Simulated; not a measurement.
# LiF: one candidate of a structure search, part 2 of 3

Where does this trial cell of LiF go when cell and atoms are let free, and does the end survive a random kick?

DFT PBE, scalar-relativistic, plane waves, PAW.

## Step 4: Final relaxation

The end of the coarse run is made exact in the group found at a tolerance of 0.06 Å and reduced to its primitive cell, now 4 atoms.

input.yaml

```yaml
crystal:
  lattice:
    - [2.8280109353, 0.0, 0.0]
    - [-1.4140054677, 2.4491293122, 0.0]
    - [0.0, 0.0, 4.8721865734]
  atoms:
    - { symbol: Li, position: [0.0, 0.0, 0.0] }
    - { symbol: Li, position: [0.0, 0.0, 0.5] }
    - { symbol: F, position: [0.6666666667, 0.3333333333, 0.25] }
    - { symbol: F, position: [0.3333333333, 0.6666666667, 0.75] }
basis:
  ecutwfc: 420
kpoints:
  mp_grid: { grid: [12, 12, 6] }
hamiltonian:
  xc: pbe
scf:
  occupations: { method: gaussian, width: 0.02 }
output:
  forces: true
  stress: true
  eigenvalues: true
relax:
  adjacent_minimum: "off"
  f_tol: 0.01
  max_steps: 80
  cell: { stress_tol: 0.05 }
```

Started as:

```
$ dft run input.yaml --threads 1 --pin off --max-ram 2560MiB --backend cpu --events-out ev --progress --plain --runs-dir out
```

Standard output:

```text
Warning: RAYON_NUM_THREADS=1 ignored (pool sized by the plan → 1); use --threads N
Engine: dft, x86_64-unknown-linux-gnu
Pseudopotentials: kind: paw
Pseudopotential: Li, paw, valence charge 3, recommended cutoff 420 eV (normal), Li.paw
Pseudopotential: F, paw, valence charge 7, recommended cutoff 420 eV (normal), F.paw
Functional definition: PBE
  parameter kappa = 0.804
  parameter beta = 0.06672455060314922
  exchange = pbe_x(kappa = kappa, mu = beta*pi^2/3)
  correlation = pbe_c(beta = beta)
Crystal: 4 atoms, lattice volume = 33.746 Å³
Basis set: ecut = 420 eV, 665 PW (Γ), exchange–correlation on 40×40×72 points (8 copies of the dense FFT grid, shifted against one another)
Bands: 14, of which v1, the nominal top of the filled ones, is band 10 counted from 1 (9 counted from 0)
Symmetry: 24 space group operations
Space group: P63/mmc (ITA 194), of the structure as read, at distance tolerance 3.2e-5 Å
k-points: 76 of 864
Non-local potential: Li, projectors of the file, l = 0: 3, l = 1: 2, l = 2: 1
Non-local potential: F, projectors of the file, l = 0: 2, l = 1: 2, l = 2: 1
PAW form: soft (Blöchl's): semilocal exchange-correlation on the pseudo side does not see the compensation charge
PAW one-centre angular grid: Li, 110 points (default); XC on 64 Gauss nodes
PAW one-centre angular grid: F, 110 points (default); XC on 64 Gauss nodes
Initial density: superposition of atomic densities (neutral atoms: chi_scale 0, normalization atom), corrected by the library's trained network
Initial wavefunctions: pseudopotential atomic-orbital guess
Functional: x = pbe(κ = 0.804, μ = 0.2195149727645171), c = pbe(β = 0.06672455060314922)
SCF iter   1: F=—  HF=-2032.169253 eV  |F-HF|=—  |Δ(HF+E_count)|=         —  Δρ=7.07e-4  dr2=3.69e-5  ethr=1.77e-3  ⟨swp⟩=5.7  Hψ=5068  notcnv=0
preconditioner: auto → none  [insulator: Δε(μ)=8.720 eV  Ē_g=19.799 eV  σ=0.020 eV  W_gap=1.00  n_scr=2 (ndim 8)  ℏωp=25.6 eV  f_vac=0.000  D(μ)=0.00/eV (n_scr^D=0)  ε∞_Penn≈2.7]
SCF iter   2: F=—  HF=-2032.169273 eV  |F-HF|=—  |Δ(HF+E_count)|=   2.03e-5  Δρ=4.40e-4  dr2=2.26e-5  ethr=1.84e-7  ⟨swp⟩=2.1  Hψ=2412  notcnv=0
SCF iter   3: F=—  HF=-2032.169354 eV  |F-HF|=—  |Δ(HF+E_count)|=   8.13e-5  Δρ=1.45e-4  dr2=2.35e-6  ethr=1.13e-7  ⟨swp⟩=2.0  Hψ=1526  notcnv=0
SCF iter   4: F=—  HF=-2032.169361 eV  |F-HF|=—  |Δ(HF+E_count)|=   7.15e-6  Δρ=6.11e-5  dr2=7.97e-7  ethr=1.18e-8  ⟨swp⟩=2.2  Hψ=1582  notcnv=0
SCF iter   5: F=—  HF=-2032.169361 eV  |F-HF|=—  |Δ(HF+E_count)|=   6.70e-8  Δρ=2.25e-5  dr2=1.21e-7  ethr=3.98e-9  ⟨swp⟩=2.4  Hψ=1632  notcnv=0
SCF iter   6: F=-2032.169361 eV  HF=-2032.169361 eV  |F-HF|=2.92e-9  |Δ(HF+E_count)|=   3.29e-8  Δρ=4.07e-6  dr2=3.68e-9  ethr=5.00e-10  ⟨swp⟩=3.3  Hψ=2795  notcnv=0
SCF 1 converged in 6 iterations: F = -2032.169361 eV  dr2 = 3.68e-9
relax step   1: F+E_penalty+E_count = -2032.16936125 eV  Δ(F+E_penalty+E_count) = +0.000e0 eV  max|allowed force component| = 1.388e-17 eV/Å  Δτ_max = 0.0000 Å  P = +0.174 GPa  Ω = 33.746 Å³  (6 SCF iters, dr2 threshold 1.00e-7 eV, accepted)
Crystal: 4 atoms, lattice volume = 33.772 Å³
Initial density: handed on by an earlier stage of this run
Initial wavefunctions: those handed on with the density
iter 1 solved again at ethr=2.71e-9 eV; its pass at ethr=3.10e-3 eV (dr2=5.41e-7 eV) is discarded
SCF iter   1: F=—  HF=-2032.169326 eV  |F-HF|=—  |Δ(HF+E_count)|=         —  Δρ=5.30e-5  dr2=4.02e-7  ethr=2.71e-9  ⟨swp⟩=2.0  Hψ=6340  notcnv=0
preconditioner: auto → none  [insulator: Δε(μ)=8.723 eV  Ē_g=19.799 eV  σ=0.020 eV  W_gap=1.00  n_scr=2 (ndim 8)  ℏωp=25.6 eV  f_vac=0.000  D(μ)=0.00/eV (n_scr^D=0)  ε∞_Penn≈2.7]
iter 2 did not close the SCF: its close was put off for the readings that it lacked (scf_convergence_deferred on its scf_iter line)
SCF iter   2: F=-2032.169277 eV  HF=-2032.169277 eV  |F-HF|=2.13e-8  |Δ(HF+E_count)|=   4.88e-5  Δρ=1.80e-5  dr2=5.87e-8  ethr=2.01e-9  ⟨swp⟩=2.0  Hψ=1824  notcnv=0
iter 3 did not close the SCF: its close was put off for the readings that it lacked (scf_convergence_deferred on its scf_iter line)
SCF iter   3: F=-2032.169277 eV  HF=-2032.169277 eV  |F-HF|=1.54e-9  |Δ(HF+E_count)|=   1.32e-8  Δρ=5.83e-6  dr2=5.78e-9  ethr=2.93e-10  ⟨swp⟩=2.3  Hψ=1752  notcnv=0
iter 4 did not close the SCF: its close was put off for the readings that it lacked (scf_convergence_deferred on its scf_iter line)
SCF iter   4: F=-2032.169277 eV  HF=-2032.169277 eV  |F-HF|=4.23e-11  |Δ(HF+E_count)|=  4.17e-10  Δρ=1.04e-6  dr2=3.11e-10  ethr=2.89e-11  ⟨swp⟩=2.0  Hψ=1520  notcnv=0
iter 5 did not close the SCF: its close was put off for the readings that it lacked (scf_convergence_deferred on its scf_iter line)
SCF iter   5: F=-2032.169277 eV  HF=-2032.169277 eV  |F-HF|=1.18e-11  |Δ(HF+E_count)|=  8.37e-11  Δρ=2.79e-7  dr2=1.35e-11  ethr=1.55e-12  ⟨swp⟩=2.0  Hψ=1824  notcnv=0
SCF iter   6: F=-2032.169277 eV  HF=-2032.169277 eV  |F-HF|=4.55e-13  |Δ(HF+E_count)|=  3.18e-12  Δρ=3.09e-8  dr2=1.46e-13  ethr=1.00e-12  ⟨swp⟩=1.0  Hψ=2432  notcnv=0
SCF 2 converged in 6 iterations: F = -2032.169277 eV  dr2 = 1.46e-13
relax step   2: F+E_penalty+E_count = -2032.16927684 eV  Δ(F+E_penalty+E_count) = +8.442e-5 eV  max|allowed force component| = 6.794e-18 eV/Å  Δτ_max = 0.0000 Å  P = +0.114 GPa  Ω = 33.772 Å³  energy of the carried Pulay correction = -1.099e-4 eV  (6 SCF iters, dr2 threshold 1.21e-7 eV, accepted)
Crystal: 4 atoms, lattice volume = 33.825 Å³
iter 1 solved again at ethr=1.05e-8 eV; its pass at ethr=3.10e-3 eV (dr2=2.09e-6 eV) is discarded
SCF iter   1: F=—  HF=-2032.169125 eV  |F-HF|=—  |Δ(HF+E_count)|=         —  Δρ=1.04e-4  dr2=1.59e-6  ethr=1.05e-8  ⟨swp⟩=2.0  Hψ=6264  notcnv=0
preconditioner: auto → none  [insulator: Δε(μ)=8.710 eV  Ē_g=19.784 eV  σ=0.020 eV  W_gap=1.00  n_scr=2 (ndim 8)  ℏωp=25.5 eV  f_vac=0.000  D(μ)=0.00/eV (n_scr^D=0)  ε∞_Penn≈2.7]
SCF iter   2: F=—  HF=-2032.169075 eV  |F-HF|=—  |Δ(HF+E_count)|=   4.96e-5  Δρ=3.28e-5  dr2=2.01e-7  ethr=7.96e-9  ⟨swp⟩=2.1  Hψ=1528  notcnv=0
iter 3 did not close the SCF: its close was put off for the readings that it lacked (scf_convergence_deferred on its scf_iter line)
SCF iter   3: F=-2032.169075 eV  HF=-2032.169075 eV  |F-HF|=1.52e-9  |Δ(HF+E_count)|=   5.31e-8  Δρ=9.24e-6  dr2=1.55e-8  ethr=1.00e-9  ⟨swp⟩=2.8  Hψ=1864  notcnv=0
iter 4 did not close the SCF: its close was put off for the readings that it lacked (scf_convergence_deferred on its scf_iter line)
SCF iter   4: F=-2032.169075 eV  HF=-2032.169075 eV  |F-HF|=2.56e-10  |Δ(HF+E_count)|=   2.83e-9  Δρ=1.52e-6  dr2=6.54e-10  ethr=7.76e-11  ⟨swp⟩=2.0  Hψ=1520  notcnv=0
iter 5 did not close the SCF: its close was put off for the readings that it lacked (scf_convergence_deferred on its scf_iter line)
SCF iter   5: F=-2032.169075 eV  HF=-2032.169075 eV  |F-HF|=9.09e-13  |Δ(HF+E_count)|=  4.51e-10  Δρ=1.68e-7  dr2=3.39e-12  ethr=3.27e-12  ⟨swp⟩=2.1  Hψ=1818  notcnv=0
SCF iter   6: F=-2032.169075 eV  HF=-2032.169075 eV  |F-HF|=2.27e-13  |Δ(HF+E_count)|=  2.27e-12  Δρ=1.55e-8  dr2=5.26e-14  ethr=1.00e-12  ⟨swp⟩=1.0  Hψ=2432  notcnv=0
SCF 3 converged in 6 iterations: F = -2032.169075 eV  dr2 = 5.26e-14
relax step   3: F+E_penalty+E_count = -2032.16907501 eV  Δ(F+E_penalty+E_count) = +2.018e-4 eV  max|allowed force component| = 1.446e-17 eV/Å  Δτ_max = 0.0000 Å  P = -0.005 GPa  Ω = 33.825 Å³  energy of the carried Pulay correction = -3.298e-4 eV  (6 SCF iters, dr2 threshold 4.19e-8 eV, accepted)
Initial wavefunctions: pseudopotential atomic-orbital guess (no wavefunctions were taken with the density)
iter 1 solved again at ethr=8.71e-8 eV; its pass at ethr=3.10e-3 eV (dr2=1.74e-5 eV) is discarded
SCF iter   1: F=—  HF=-2032.169402 eV  |F-HF|=—  |Δ(HF+E_count)|=         —  Δρ=6.40e-5  dr2=4.71e-8  ethr=8.71e-8  ⟨swp⟩=2.0  Hψ=7533  notcnv=0
preconditioner: auto → none  [insulator: Δε(μ)=8.709 eV  Ē_g=19.783 eV  σ=0.020 eV  W_gap=1.00  n_scr=2 (ndim 8)  ℏωp=25.5 eV  f_vac=0.000  D(μ)=0.00/eV (n_scr^D=0)  ε∞_Penn≈2.7]
SCF iter   2: F=—  HF=-2032.169366 eV  |F-HF|=—  |Δ(HF+E_count)|=   3.61e-5  Δρ=3.20e-5  dr2=1.17e-8  ethr=2.35e-10  ⟨swp⟩=2.0  Hψ=1824  notcnv=0
SCF iter   3: F=—  HF=-2032.169371 eV  |F-HF|=—  |Δ(HF+E_count)|=   4.61e-6  Δρ=4.65e-6  dr2=3.19e-9  ethr=5.86e-11  ⟨swp⟩=2.0  Hψ=1824  notcnv=0
SCF iter   4: F=—  HF=-2032.169371 eV  |F-HF|=—  |Δ(HF+E_count)|=   1.22e-8  Δρ=1.74e-6  dr2=2.26e-10  ethr=1.60e-11  ⟨swp⟩=2.5  Hψ=1526  notcnv=0
iter 5 did not close the SCF: its close was put off for the readings that it lacked (scf_convergence_deferred on its scf_iter line)
SCF iter   5: F=-2032.169371 eV  HF=-2032.169371 eV  |F-HF|=3.18e-12  |Δ(HF+E_count)|=   9.36e-9  Δρ=1.90e-7  dr2=5.24e-12  ethr=1.13e-12  ⟨swp⟩=2.1  Hψ=1550  notcnv=0
SCF iter   6: F=-2032.169371 eV  HF=-2032.169371 eV  |F-HF|=4.55e-13  |Δ(HF+E_count)|=  6.82e-12  Δρ=1.52e-8  dr2=4.01e-14  ethr=1.00e-12  ⟨swp⟩=2.0  Hψ=3192  notcnv=0
SCF 4 converged in 6 iterations: F = -2032.169371 eV  dr2 = 4.01e-14
relax step   4: F+E_penalty+E_count = -2032.16937093 eV  Δ(F+E_penalty+E_count) = -2.959e-4 eV  max|allowed force component| = 1.677e-17 eV/Å  Δτ_max = 0.0000 Å  P = +0.016 GPa  Ω = 33.825 Å³  stress off target by 3.24e-2 GPa  SCF on the basis re-selected at this cell (its energy is not comparable with the rows above)  (6 SCF iters)
basis re-selected at this cell: Δ(F+E_penalty+E_count) = -2.959e-4 eV, ΔP = +0.021 GPa vs the last step (what re-selecting the basis moved, of the pressure what is left beyond the Pulay correction that the steps carried, after the strain that the cell walked since its last selection, with what the two solves' SCF thresholds leave and, on support functions, any second-order correction that the steps lacked; it is no measure of the basis error at this ecutwfc). This SCF's stress stands 3.24e-2 GPa from its target on what of the cell is left free (relax.cell.stress_tol is 5.00e-2 GPa) and its largest allowed force component is 1.68e-17 eV/Å (relax.f_tol is 1.00e-2 eV/Å): within both
SCF converged after 6 iterations
Free energy (F): -2032.169371 eV
Harris-Foulkes:  -2032.169371 eV  (|F-HF|=4.55e-13)
Internal energy: -2032.169371 eV  (E = F + TS)
E sigma→0 (E₀):  -2032.169371 eV
Fermi energy:    5.179127 eV
--- Per-component energies (eV) ---
  E_band       = -240.682946
  E_kinetic    = 460.376238
  E_local      = -1303.511038  (includes V_loc(G=0)·N_el)
  E_nonlocal   = 80.627353
  E_hartree    = 457.548416
  E_xc         = -183.446094
  E_vxc        = -235.290607  (∫ρ·V_xc dr)
  E_paw        = -443.472599  (= ΣΔE_a)
  E_vpaw       = -157.986029  (= ΣTr[D̂ρ^β])
  E_aug_tail   = 0.004297  (compensation charges beyond the density's cutoff)
  E_ewald      = -1100.295944
  E_smearing   = -0.000000  (= −TS)
  E_closure    = -0.000000  (closes the sum)
  Σ components = -2032.169371   (vs F -2032.169371, Δ=0.00e0)
--- Forces (eV/Å), atoms counted from 1 ---
  atom   1  Li    -0.00000000     0.00000000     0.00000000
  atom   2  Li     0.00000000     0.00000000     0.00000000
  atom   3  F      0.00000000    -0.00000000    -0.00000000
  atom   4  F     -0.00000000     0.00000000     0.00000000
  max |Σ_I F_I| component: 2.31e-18 eV/Å
--- Stress (GPa, compression-positive) ---
        0.008343       0.000000       0.000000
        0.000000       0.008343       0.000000
        0.000000       0.000000       0.032422
  P = ⅓ Tr σ = 0.0164 GPa (0.164 kbar)
--- Band table (eV; the first three rows and the last of 76) ---
  k-point 0: bands = ["-40.3896", "-40.3119", "-19.1440", "-18.8229", "-1.7102", "0.5417", "0.6661", "0.6661", "0.8244", "0.8244", "9.5339", "11.3669", "16.6271", "20.4495"]
  k-point 1: bands = ["-40.3845", "-40.3171", "-19.1234", "-18.8455", "-1.5829", "0.3566", "0.6765", "0.6765", "0.8139", "0.8139", "9.7459", "11.3512", "16.6552", "20.5273"]
  k-point 2: bands = ["-40.3703", "-40.3314", "-19.0665", "-18.9061", "-1.2220", "-0.1144", "0.7058", "0.7058", "0.7852", "0.7852", "10.2679", "11.2198", "16.8883", "18.9756"]
  k-point 75: bands = ["-40.3100", "-40.3100", "-18.5494", "-18.5494", "-1.5415", "-1.5415", "-0.8390", "-0.8390", "0.3022", "0.3022", "13.9847", "13.9847", "15.6188", "15.6188"]
--- Relaxed structure (3 steps of the walk, 3 accepted, 1 SCFs on fresh bases) ---
  F+E_penalty+E_count = -2032.16937093 eV   max|allowed force component| = 1.677e-17 eV/Å   (the final SCF, on the basis selected at the relaxed cell)
  cell:  # Å, volume = 33.8252 Å³
    - [2.8300100489117987, 2.8887854139491785e-11, 8.633275248231908e-20]
    - [-1.4150050244809174, 2.4508605953084155, -4.316637624192609e-20]
    - [1.487367931411855e-19, -6.6302231064568e-33, 4.876780648963354]
  atoms:
    - { symbol: Li, position: [-4.86267123641334e-35, -2.6225242990891574e-35, -7.24454326306137e-71] }
    - { symbol: Li, position: [-4.513898307157584e-35, -2.617404681137482e-35, 0.5] }
    - { symbol: F, position: [0.6666666666666667, 0.33333333333333337, 0.25] }
    - { symbol: F, position: [0.33333333333333337, 0.6666666666666669, 0.75] }
```

It took 2.7 s on 1 thread of AMD EPYC 9R45 (Zen 5), shared host; peak memory 0.36 GiB.

Relaxation path:

| step | E - E(step 1) (eV/cell) | largest force component (eV/Å) | pressure (GPa) | volume (Å³) |
| --- | --- | --- | --- | --- |
| 1 | 0.0000 | 0.0000 | 0.17 | 33.75 |
| 2 | 0.0001 | 0.0000 | 0.11 | 33.77 |
| 3 | 0.0003 | 0.0000 | 0.00 | 33.83 |
| 4 | 0.0000 | 0.0000 | 0.02 | 33.83 |

Step 1 is the start. Step 4 repeats the geometry before it on a plane-wave basis chosen anew for that cell, so its energy need not be comparable with the rows above.

|  | before | after | change |
| --- | --- | --- | --- |
| a (Å) | 2.828 | 2.830 | +0.1 % |
| b (Å) | 2.828 | 2.830 | +0.1 % |
| c (Å) | 4.872 | 4.877 | +0.1 % |
| volume (Å³/atom) | 8.44 | 8.46 | +0.2 % |
| shortest distance (Å) | 2.037 | 2.039 | +0.1 % |
| space group (0.01 Å) | P6_3/mmc | P6_3/mmc | same |

Forces and stress were held to the start's 24 operations: a distortion of lower symmetry was not tested.

## Step 5: Reference for the kick test

input.yaml

```yaml
crystal:
  lattice:
    - [2.8300100489, 0.0, 0.0]
    - [-1.4150050245, 2.4508605953, 0.0]
    - [0.0, 0.0, 9.7535612979]
  atoms:
    - { symbol: Li, position: [0.0, 1.0, 0.5] }
    - { symbol: Li, position: [0.0, 0.0, 0.0] }
    - { symbol: Li, position: [0.0, 1.0, 0.25] }
    - { symbol: Li, position: [0.0, 1.0, 0.75] }
    - { symbol: F, position: [0.6666666667, 0.3333333333, 0.125] }
    - { symbol: F, position: [0.6666666667, 0.3333333333, 0.625] }
    - { symbol: F, position: [0.3333333333, 0.6666666667, 0.375] }
    - { symbol: F, position: [0.3333333333, 0.6666666667, 0.875] }
basis:
  ecutwfc: 420
kpoints:
  mp_grid: { grid: [6, 6, 2] }
hamiltonian:
  xc: pbe
scf:
  occupations: { method: gaussian, width: 0.1 }
  lower_state_search: "off"
output:
  forces: true
  stress: true
  eigenvalues: true
```

Started as:

```
$ dft run input.yaml --threads 1 --pin off --max-ram 2560MiB --backend cpu --events-out ev --progress --plain --runs-dir out
```

Standard output, cut to the lines that bear on the results:

```text
[...]
SCF converged after 6 iterations
Free energy (F): -4064.338848 eV
[...]
E sigma→0 (E₀):  -4064.338848 eV
Fermi energy:    5.179545 eV
[...]
--- Forces (eV/Å), atoms counted from 1 ---
  atom   1  Li     0.00000000    -0.00000000    -0.00000000
  atom   2  Li     0.00000000    -0.00000000    -0.00000000
  atom   3  Li     0.00000000     0.00000000     0.00000000
[...]
  atom   6  F      0.00000000    -0.00000000    -0.00000000
  atom   7  F      0.00000000     0.00000000     0.00000000
  atom   8  F     -0.00000000     0.00000000     0.00000000
[...]
--- Stress (GPa, compression-positive) ---
        0.006930       0.000000       0.000000
        0.000000       0.006930       0.000000
        0.000000       0.000000       0.033727
  P = ⅓ Tr σ = 0.0159 GPa (0.159 kbar)
--- Band table (eV; the first three rows and the last of 14) ---
[... band rows left out ...]
[...]
```

It took 0.48 s on 1 thread of AMD EPYC 9R45 (Zen 5), shared host; peak memory 0.37 GiB.

The cell holds 8 atoms, 2 times the relaxed one.

(Continued in part 3 of 3.)
